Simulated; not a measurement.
# GeSiH4O2 (SMILES [OH][Ge][O][SiH3]) at wB97M-V/def2-SVP

Aim: the electronic atomisation energy of GeSiH4O2 at wB97M-V/def2-SVP, from 5 runs. 

Program for the calculation: unnamed code.

72 further runs of the same task are left out: 72 set aside as unsound or not needed.

## 1. Starting point

GeSiH4O2 has 8 atoms, charge 0, and is taken as a singlet. SMILES: `[OH][Ge][O][SiH3]`. Geometry: relaxed at PBE0-D4/def2-TZVP. This is one conformer, not always the lowest.

Bond lengths: O1–Ge2 1.774 Å, Ge2–O3 1.800 Å, O3–Si4 1.640 Å, O1–H5 0.964 Å, Si4–H6 1.486 Å, Si4–H7 1.490 Å, Si4–H8 1.486 Å. Angles: O1–Ge2–O3 96.3°, Ge2–O3–Si4 137.6°, Ge2–O1–H5 112.5°, O3–Si4–H6 109.6°, O3–Si4–H7 110.8°, O3–Si4–H8 109.6°, H6–Si4–H7 108.8°, H6–Si4–H8 109.2°, H7–Si4–H8 108.8°.

## 2. A single-point energy at wB97M-V/def2-SVP

The input, job.yaml:

```yaml
crystal:
  periodic: [false, false, false]
  atoms:
    - symbol: O
      position_ang: [1.410100, 2.505300, 0.149500]
    - symbol: Ge
      position_ang: [1.623900, 0.902600, -0.581400]
    - symbol: O
      position_ang: [0.084300, 0.200200, 0.031000]
    - symbol: Si
      position_ang: [-0.715100, -1.229100, -0.056600]
    - symbol: H
      position_ang: [0.587200, 2.577300, 0.646600]
    - symbol: H
      position_ang: [-2.046000, -1.018000, -0.682500]
    - symbol: H
      position_ang: [0.048600, -2.214700, -0.872700]
    - symbol: H
      position_ang: [-0.900800, -1.780800, 1.310300]
basis:
  gaussian: {orbitals: def2-SVP}
hamiltonian: {xc: {name: wB97M-V}}
accuracy: high
output: {orbitals: {seedname: orbitals}}
```

Launch:

```bash
dft run job.yaml --threads 1 --pin off --max-ram 3480MiB --events-out events.jsonl --progress --plain --runs-dir runs
```

Log:

```text
Warning: RAYON_NUM_THREADS=1 ignored (pool sized by the plan → 1); use --threads N
Functional definition: wB97M-V
  name "wB97M-V"
  parameter omega = 0.3/bohr
  parameter cx = 0.15
  parameter cx01 = 1.007
  parameter cx10 = 0.259
  parameter css00 = 0.443
  parameter css04 = -1.437
  parameter css10 = -4.535
  parameter css20 = -3.390
  parameter css43 = 4.278
  parameter cos00 = 1.000
  parameter cos10 = 1.358
  parameter cos20 = 2.924
  parameter cos21 = -8.812
  parameter cos60 = -1.390
  parameter cos61 = 9.142
  parameter b = 6.0
  parameter c = 0.01
  gx(w, u) = 1 - cx + cx01*u + cx10*w
  gss(w, u) = css00 + css04*u^4 + css10*w + css20*w^2 + css43*w^4*u^3
  gos(w, u) = cos00 + cos10*w + (cos20 + cos21*u)*w^2 + (cos60 + cos61*u)*w^6
  exchange = spin_sum(e_x_unif_sr(omega)*gx(b97_w, b97_u_x)) + cx*exact_x_sr(omega) + exact_x_lr(omega)
  correlation = spin_sum(e_c_pw_mod_same_spin*gss(b97_w, b97_u_same))
      + integral(e_c_pw_mod_opposite_spin*gos(b97_w_opposite, b97_u_opposite)) + vv10(b, c)
2045 factors; integrals over basis functions are off by at most 4.6e-9 eV
388 factors; integrals over basis functions are off by at most 1.6e-9 eV
mean field evaluation 1: about -68532.2688 eV, gradient 6.2e1 eV
mean field evaluation 2: about -68527.6241 eV, gradient 8.2e1 eV
mean field evaluation 4: about -68539.2897 eV, gradient 1.1e0 eV
mean field evaluation 8: about -68539.3880 eV, gradient 1.6e-1 eV
mean field evaluation 16: about -68539.3880 eV, gradient 5.5e-5 eV
mean field -68539.38803936 eV, -2518.7760527807 hartree, gradient 3.8e-8 eV, S^2 0.000000; 0 other end points of the search recorded, 0 dependent functions left out
reference -68539.38804392 eV, -2518.7760529483 hartree; 33, 33 occupied and 65, 65 virtual orbitals, 2045 factors
Total energy: -68539.38804392 eV, -2518.7760529483 hartree
```

It took 96 s on 1 thread of Arm Neoverse V1, shared host; peak memory 0.67 GiB.

## 3. The Ge atom, same level

The input, job.yaml:

```yaml
crystal:
  periodic: [false, false, false]
  atoms:
    - {symbol: Ge, position_ang: [0.000000, 0.000000, 0.000000]}
basis:
  gaussian:
    orbitals: def2-SVP
magnetization:
  spin_polarized: true
  initial_magnetization: 2
hamiltonian:
  xc: {name: wB97M-V}
accuracy: high
```

Run the same way, it converges to -2076.54718 Eh (log not shown).

## 4. The H atom, same level

The input, in.yaml:

```yaml
crystal:
  periodic: [false, false, false]
  atoms:
    - symbol: H
      position_ang: [0.000000, 0.000000, 0.000000]
basis:
  gaussian:
    orbitals: def2-SVP
hamiltonian:
  xc: {name: wB97M-V}
magnetization:
  spin_polarized: true
  initial_magnetization: 1
accuracy: high
```

Run the same way, it converges to -0.49171 Eh (log not shown).

## 5. The O atom at the same level

The input, run.yaml:

```yaml
crystal:
  periodic: [false, false, false]
  atoms:
    - {symbol: O, position_ang: [0.000000, 0.000000, 0.000000]}
basis:
  gaussian:
    orbitals: def2-SVP
magnetization:
  spin_polarized: true
  initial_magnetization: 2
hamiltonian:
  xc: {name: wB97M-V}
accuracy: high
```

Run the same way, it converges to -74.98020 Eh (log not shown).

## 6. The Si atom, same level

The input, run.yaml:

```yaml
crystal:
  periodic: [false, false, false]
  atoms:
    - {symbol: Si, position_ang: [0.000000, 0.000000, 0.000000]}
basis:
  gaussian: {orbitals: def2-SVP}
magnetization: {spin_polarized: true, initial_magnetization: 2}
hamiltonian: {xc: {name: wB97M-V}}
accuracy: high
```

Run the same way, it converges to -289.25435 Eh (log not shown).

## 7. Summary of results

Level: wB97M-V/def2-SVP.

| quantity | value |
| --- | --- |
| molecule: total energy | -2518.77605 Eh |
| molecule: HOMO energy | -9.94 eV |
| molecule: LUMO energy | 0.35 eV |
| molecule: HOMO–LUMO gap | 10.29 eV |
| Ge atom: total energy | -2076.54718 Eh |
| Ge atom: ⟨S²⟩ | 2.002 |
| H atom: total energy | -0.49171 Eh |
| H atom: ⟨S²⟩ | 0.750 |
| O atom: total energy | -74.98020 Eh |
| O atom: ⟨S²⟩ | 2.003 |
| Si atom: total energy | -289.25435 Eh |
| Si atom: ⟨S²⟩ | 2.001 |
| electronic atomisation energy | 28.498 eV |

What this shows: Taking the molecule apart into free atoms costs 28.50 eV (2750 kJ/mol), before zero-point energy and without spin-orbit coupling.
